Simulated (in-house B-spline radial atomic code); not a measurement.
**No⁺: a test of the Gauss points an interval**

How far can the Gauss points an interval be changed before the No⁺ run goes wrong?

Program: in-house B-spline radial atomic code version 1. Level of theory: scalar-relativistic (spin-free one-electron X2C) BLYP, spherical fractional occupations, Fermi nucleus, basis-set limit. These are calculated values, not measurements, unless marked.

### 1 What is computed

* element: nobelium (Z = 102)
* charge: +1
* electrons: 101
* configuration: [Rn] 5f14 7s1
* Hamiltonian: scalar-relativistic (X2C)
* nucleus: Fermi, rms radius 5.899 fm

The outer shells:

[Rn] 5f14 7s1
```
[Rn] core
5f [↑↓][↑↓][↑↓][↑↓][↑↓][↑↓][↑↓]
7s [↑ ]
```

The boxes only draw the filling; these runs are spin-restricted and spherical.

A run counts as converged when the orbital gradient is under the tolerance times 102 hartree (or under the basis's noise floor) and the energy moved by less than 1e-8 hartree times the root of its size. Energy differences under 1e-04 hartree are noise.

### 2 Reference run with standard settings

Settings, as recorded:

```ini
Z = 102
electrons = 101.0
configuration = [Rn] 5f14 7s1
hamiltonian = x2c
method = b88,lyp
spin_polarised = False
nucleus = fermi
rms_radius = 5.8989240695087215
mass_number = 259
atomic_mass = 259.100998364
speed_of_light = 137.035999084
knot_spacing = 0.22
spline_order = 8
gauss_points = 12
box_radius = 35.29
max_iterations = 70
damping = 0.5
damped_steps = 3
diis_vectors = 10
tolerance = 1e-08
start = Thomas-Fermi
```

Command:

```bash
$ python run_scf.py task.json out
```

The settings of every run stand in task.json; they run in order.

Results of the run (chosen fields of its result record, rounded):

```text
{
  "status": "converged",
  "scf [iteration, energy, orbital gradient]": [
    [1, -36598.502137, 2.22],
    [2, -36519.891081, 0.886],
    [3, -36585.1606898, 0.767],
    [4, -36601.6141002, 0.161],
    [5, -36601.7692287, 0.155],
    [6, -36602.03542, 0.0849],
    [7, -36602.3633987, 0.00662],
    [8, -36602.3646039, 0.00134],
    [9, -36602.3646778, 2.88e-05],
    [10, -36602.3646778, 2.17e-06],
    [11, -36602.3646778, 7.66e-08]
  ],
  "energy [hartree]": {"total": -36602.3646778, "kinetic": 47886.5076225, "nuclear": -97386.6366977, "coulomb": 13493.8484129, "xc": -596.084015565},
  "orbitals [hartree, bohr; first row names the columns]": [
    ["name", "occ", "eps", "<r>"],
    ["1s", 2.0, -5481.8746, 0.010607],
    ["2s", 2.0, -1067.4704, 0.047542],
    ["2p", 6.0, -860.10574, 0.045876],
    ["3s", 2.0, -278.19735, 0.12527],
    ["3p", 6.0, -221.7191, 0.1313],
    ["3d", 10.0, -176.122, 0.12148],
    ["4s", 2.0, -75.00405, 0.27008],
    ["4p", 6.0, -56.517864, 0.29398],
    ["4d", 10.0, -39.376077, 0.30572],
    ["5s", 2.0, -17.488556, 0.54629],
    ["5p", 6.0, -11.477344, 0.61801],
    ["4f", 14.0, -22.908723, 0.29487],
    ["5d", 10.0, -5.6050423, 0.71702],
    ["6s", 2.0, -2.5702523, 1.2099],
    ["6p", 6.0, -1.2096432, 1.5533],
    ["5f", 14.0, -0.45748838, 1.059],
    ["7s", 1.0, -0.36027817, 3.4215]
  ],
  "sum_r [bohr^k]": {"-1": 1019.694, "1": 54.09151, "2": 65.14922}
}
```

Run time: 0.5 s. Hardware: 1 thread, shared host.

### 3 Gauss points an interval 3

The settings differ from step 2 so:

```diff
@@ -13,3 +13,3 @@
 spline_order = 8
-gauss_points = 12
+gauss_points = 3
 box_radius = 35.29
```

Main fields:

```text
{
  "status": "not_converged",
  "scf [iteration, energy, orbital gradient]": [
    [1, 224271.178417, 3340.0],
    [2, -33727.6431505, 13.0],
    [3, -33944.023512, 15.9],
    [4, -34310.301166, 28.3],
    [5, 259980.703177, 1970.0],
    [6, 261332.7203, 1940.0],
    [7, 259785.483568, 1980.0],
    [8, 260853.999558, 1950.0],
    [9, 261036.110828, 1940.0],
    [10, 261868.921378, 1950.0],
    [11, 261871.076389, 1950.0],
    [12, 262026.917435, 1940.0],
    [13, 262164.960056, 1940.0],
    [14, 262172.200785, 1940.0],
    [15, -33150.5718838, 12.8],
    [16, 252273.467365, 2320.0],
    [17, 252289.380967, 2320.0],
    [18, 250867.876627, 2310.0],
    [19, 250813.120815, 2310.0],
    [20, 250836.498863, 2310.0],
    "... 50 more rows left out ..."
  ],
  "energy [hartree]": {"total": -25329.6489235, "kinetic": 24536.2839616, "nuclear": -52467.9509121, "coulomb": 2878.03497828, "xc": -276.016951277}
}
```

It took 1.2 s on 1 thread, shared host.

Not converged after 70 iterations; the orbital gradient stood at 14, so this energy is not a result. 

### 4 Gauss points an interval 4

The settings differ from step 3 so:

```diff
@@ -13,3 +13,3 @@
 spline_order = 8
-gauss_points = 3
+gauss_points = 4
 box_radius = 35.29
```

Main fields:

```text
{
  "status": "converged",
  "scf [iteration, energy, orbital gradient]": [
    [1, -36598.5018644, 2.22],
    [2, -36519.8918008, 0.886],
    [3, -36585.1607728, 0.767],
    [4, -36601.6141235, 0.161],
    [5, -36601.7692412, 0.155],
    [6, -36602.0354373, 0.0849],
    [7, -36602.3634222, 0.00662],
    [8, -36602.3646274, 0.00134],
    [9, -36602.3647013, 2.88e-05],
    [10, -36602.3647014, 2.17e-06],
    [11, -36602.3647014, 7.66e-08]
  ],
  "energy [hartree]": {"total": -36602.3647014, "kinetic": 47886.5088411, "nuclear": -97386.6379153, "coulomb": 13493.848408, "xc": -596.084035146},
  "orbitals [hartree, bohr; first row names the columns]": [
    ["name", "occ", "eps", "<r>"],
    ["1s", 2.0, -5481.8746, 0.010607],
    ["2s", 2.0, -1067.4704, 0.047542],
    ["2p", 6.0, -860.10574, 0.045876],
    ["3s", 2.0, -278.19735, 0.12527],
    ["3p", 6.0, -221.7191, 0.1313],
    ["3d", 10.0, -176.122, 0.12148],
    ["4s", 2.0, -75.004049, 0.27008],
    ["4p", 6.0, -56.517864, 0.29398],
    ["4d", 10.0, -39.376077, 0.30572],
    ["5s", 2.0, -17.488557, 0.54629],
    ["5p", 6.0, -11.477343, 0.61801],
    ["4f", 14.0, -22.908723, 0.29487],
    ["5d", 10.0, -5.605042, 0.71702],
    ["6s", 2.0, -2.5702524, 1.2099],
    ["6p", 6.0, -1.2096432, 1.5533],
    ["5f", 14.0, -0.45748836, 1.059],
    ["7s", 1.0, -0.36027819, 3.4215]
  ],
  "sum_r [bohr^k]": {"-1": 1019.694, "1": 54.09151, "2": 65.14922},
  "energy_minus_base [hartree]": -2.35375919e-05
}
```

Wall time 0.26 s (1 thread, shared host).

energy_minus_base is the energy less that of the reference run.

### 5 Gauss points an interval 5

The settings differ from step 4 so:

```diff
@@ -13,3 +13,3 @@
 spline_order = 8
-gauss_points = 4
+gauss_points = 5
 box_radius = 35.29
```

Main fields:

```text
{
  "status": "converged",
  "scf [iteration, energy, orbital gradient]": [
    [1, -36598.5025676, 2.22],
    [2, -36519.8446044, 0.886],
    [3, -36585.1590107, 0.767],
    [4, -36601.6140416, 0.161],
    [5, -36601.7694926, 0.155],
    [6, -36602.0355654, 0.0849],
    [7, -36602.3634064, 0.00662],
    [8, -36602.3646122, 0.00134],
    [9, -36602.3646861, 2.88e-05],
    [10, -36602.3646861, 2.17e-06],
    [11, -36602.3646861, 7.66e-08]
  ],
  "energy [hartree]": {"total": -36602.3646861, "kinetic": 47886.5077074, "nuclear": -97386.6367896, "coulomb": 13493.8484117, "xc": -596.084015638},
  "orbitals [hartree, bohr; first row names the columns]": [
    ["name", "occ", "eps", "<r>"],
    ["1s", 2.0, -5481.8746, 0.010607],
    ["2s", 2.0, -1067.4704, 0.047542],
    ["2p", 6.0, -860.10574, 0.045876],
    ["3s", 2.0, -278.19735, 0.12527],
    ["3p", 6.0, -221.7191, 0.1313],
    ["3d", 10.0, -176.122, 0.12148],
    ["4s", 2.0, -75.00405, 0.27008],
    ["4p", 6.0, -56.517864, 0.29398],
    ["4d", 10.0, -39.376077, 0.30572],
    ["5s", 2.0, -17.488556, 0.54629],
    ["5p", 6.0, -11.477344, 0.61801],
    ["4f", 14.0, -22.908723, 0.29487],
    ["5d", 10.0, -5.6050422, 0.71702],
    ["6s", 2.0, -2.5702523, 1.2099],
    ["6p", 6.0, -1.2096432, 1.5533],
    ["5f", 14.0, -0.45748839, 1.059],
    ["7s", 1.0, -0.3602782, 3.4215]
  ],
  "sum_r [bohr^k]": {"-1": 1019.694, "1": 54.09151, "2": 65.14922},
  "energy_minus_base [hartree]": -8.29770579e-06
}
```

It took 0.27 s on 1 thread, shared host.

### 6 Gauss points an interval 6

The settings differ from step 5 so:

```diff
@@ -13,3 +13,3 @@
 spline_order = 8
-gauss_points = 5
+gauss_points = 6
 box_radius = 35.29
```

Main fields:

```text
{
  "status": "converged",
  "scf [iteration, energy, orbital gradient]": [
    [1, -36598.5024434, 2.22],
    [2, -36519.9760622, 0.886],
    [3, -36585.1638968, 0.767],
    [4, -36601.6142326, 0.161],
    [5, -36601.7687674, 0.155],
    [6, -36602.0351697, 0.0849],
    [7, -36602.3633994, 0.00661],
    [8, -36602.3646036, 0.00134],
    [9, -36602.3646775, 2.87e-05],
    [10, -36602.3646775, 2.17e-06],
    [11, -36602.3646775, 7.66e-08]
  ],
  "energy [hartree]": {"total": -36602.3646775, "kinetic": 47886.5076188, "nuclear": -97386.6366936, "coulomb": 13493.8484129, "xc": -596.084015561},
  "orbitals [hartree, bohr; first row names the columns]": [
    ["name", "occ", "eps", "<r>"],
    ["1s", 2.0, -5481.8746, 0.010607],
    ["2s", 2.0, -1067.4704, 0.047542],
    ["2p", 6.0, -860.10574, 0.045876],
    ["3s", 2.0, -278.19735, 0.12527],
    ["3p", 6.0, -221.7191, 0.1313],
    ["3d", 10.0, -176.122, 0.12148],
    ["4s", 2.0, -75.00405, 0.27008],
    ["4p", 6.0, -56.517864, 0.29398],
    ["4d", 10.0, -39.376077, 0.30572],
    ["5s", 2.0, -17.488556, 0.54629],
    ["5p", 6.0, -11.477344, 0.61801],
    ["4f", 14.0, -22.908723, 0.29487],
    ["5d", 10.0, -5.6050423, 0.71702],
    ["6s", 2.0, -2.5702523, 1.2099],
    ["6p", 6.0, -1.2096432, 1.5533],
    ["5f", 14.0, -0.45748838, 1.059],
    ["7s", 1.0, -0.36027818, 3.4215]
  ],
  "sum_r [bohr^k]": {"-1": 1019.694, "1": 54.09151, "2": 65.14922},
  "energy_minus_base [hartree]": 3.4119148e-07
}
```

Run time: 0.25 s. Hardware: 1 thread, shared host.

### 7 Gauss points an interval 8

The settings differ from step 6 so:

```diff
@@ -13,3 +13,3 @@
 spline_order = 8
-gauss_points = 6
+gauss_points = 8
 box_radius = 35.29
```

Main fields:

```text
{
  "status": "converged",
  "scf [iteration, energy, orbital gradient]": [
    [1, -36598.5018585, 2.22],
    [2, -36519.8903002, 0.886],
    [3, -36585.1606685, 0.767],
    [4, -36601.6140976, 0.161],
    [5, -36601.7692258, 0.155],
    [6, -36602.0354194, 0.0849],
    [7, -36602.3633986, 0.00662],
    [8, -36602.3646039, 0.00134],
    [9, -36602.3646778, 2.88e-05],
    [10, -36602.3646778, 2.17e-06],
    [11, -36602.3646778, 7.66e-08]
  ],
  "energy [hartree]": {"total": -36602.3646778, "kinetic": 47886.5076227, "nuclear": -97386.6366982, "coulomb": 13493.8484132, "xc": -596.084015575},
  "orbitals [hartree, bohr; first row names the columns]": [
    ["name", "occ", "eps", "<r>"],
    ["1s", 2.0, -5481.8746, 0.010607],
    ["2s", 2.0, -1067.4704, 0.047542],
    ["2p", 6.0, -860.10574, 0.045876],
    ["3s", 2.0, -278.19735, 0.12527],
    ["3p", 6.0, -221.7191, 0.1313],
    ["3d", 10.0, -176.122, 0.12148],
    ["4s", 2.0, -75.00405, 0.27008],
    ["4p", 6.0, -56.517864, 0.29398],
    ["4d", 10.0, -39.376077, 0.30572],
    ["5s", 2.0, -17.488556, 0.54629],
    ["5p", 6.0, -11.477344, 0.61801],
    ["4f", 14.0, -22.908723, 0.29487],
    ["5d", 10.0, -5.6050423, 0.71702],
    ["6s", 2.0, -2.5702523, 1.2099],
    ["6p", 6.0, -1.2096432, 1.5533],
    ["5f", 14.0, -0.45748838, 1.059],
    ["7s", 1.0, -0.36027817, 3.4215]
  ],
  "sum_r [bohr^k]": {"-1": 1019.694, "1": 54.09151, "2": 65.14922},
  "energy_minus_base [hartree]": 9.45146894e-09
}
```

It took 0.26 s on 1 thread, shared host.

### 8 Gauss points an interval 16

The settings differ from step 7 so:

```diff
@@ -13,3 +13,3 @@
 spline_order = 8
-gauss_points = 8
+gauss_points = 16
 box_radius = 35.29
```

Main fields:

```text
{
  "status": "converged",
  "scf [iteration, energy, orbital gradient]": [
    [1, -36598.502151, 2.22],
    [2, -36519.8873803, 0.886],
    [3, -36585.160548, 0.767],
    [4, -36601.6140944, 0.161],
    [5, -36601.7692499, 0.155],
    [6, -36602.0354312, 0.0849],
    [7, -36602.3633987, 0.00662],
    [8, -36602.364604, 0.00134],
    [9, -36602.3646778, 2.88e-05],
    [10, -36602.3646779, 2.17e-06],
    [11, -36602.3646779, 7.66e-08]
  ],
  "energy [hartree]": {"total": -36602.3646779, "kinetic": 47886.5076226, "nuclear": -97386.6366978, "coulomb": 13493.8484129, "xc": -596.084015565},
  "orbitals [hartree, bohr; first row names the columns]": [
    ["name", "occ", "eps", "<r>"],
    ["1s", 2.0, -5481.8746, 0.010607],
    ["2s", 2.0, -1067.4704, 0.047542],
    ["2p", 6.0, -860.10574, 0.045876],
    ["3s", 2.0, -278.19735, 0.12527],
    ["3p", 6.0, -221.7191, 0.1313],
    ["3d", 10.0, -176.122, 0.12148],
    ["4s", 2.0, -75.00405, 0.27008],
    ["4p", 6.0, -56.517864, 0.29398],
    ["4d", 10.0, -39.376077, 0.30572],
    ["5s", 2.0, -17.488556, 0.54629],
    ["5p", 6.0, -11.477344, 0.61801],
    ["4f", 14.0, -22.908723, 0.29487],
    ["5d", 10.0, -5.6050423, 0.71702],
    ["6s", 2.0, -2.5702523, 1.2099],
    ["6p", 6.0, -1.2096432, 1.5533],
    ["5f", 14.0, -0.45748838, 1.059],
    ["7s", 1.0, -0.36027817, 3.4215]
  ],
  "sum_r [bohr^k]": {"-1": 1019.694, "1": 54.09151, "2": 65.14922},
  "energy_minus_base [hartree]": -5.3034455e-08
}
```

Run time: 0.26 s. Hardware: 1 thread, shared host.

### 9 What each setting did

| run | outcome | iterations | energy less the reference (hartree) |
| --- | --- | --- | --- |
| reference | converged | 11 | 0 |
| Gauss points an interval 3 | not converged | 70 | - |
| Gauss points an interval 4 | converged | 11 | below noise |
| Gauss points an interval 5 | converged | 11 | below noise |
| Gauss points an interval 6 | converged | 11 | below noise |
| Gauss points an interval 8 | converged | 11 | below noise |
| Gauss points an interval 16 | converged | 11 | below noise |

Of 6 changed inputs, 5 gave the reference energy within 1e-04 hartree and 1 did not converge.
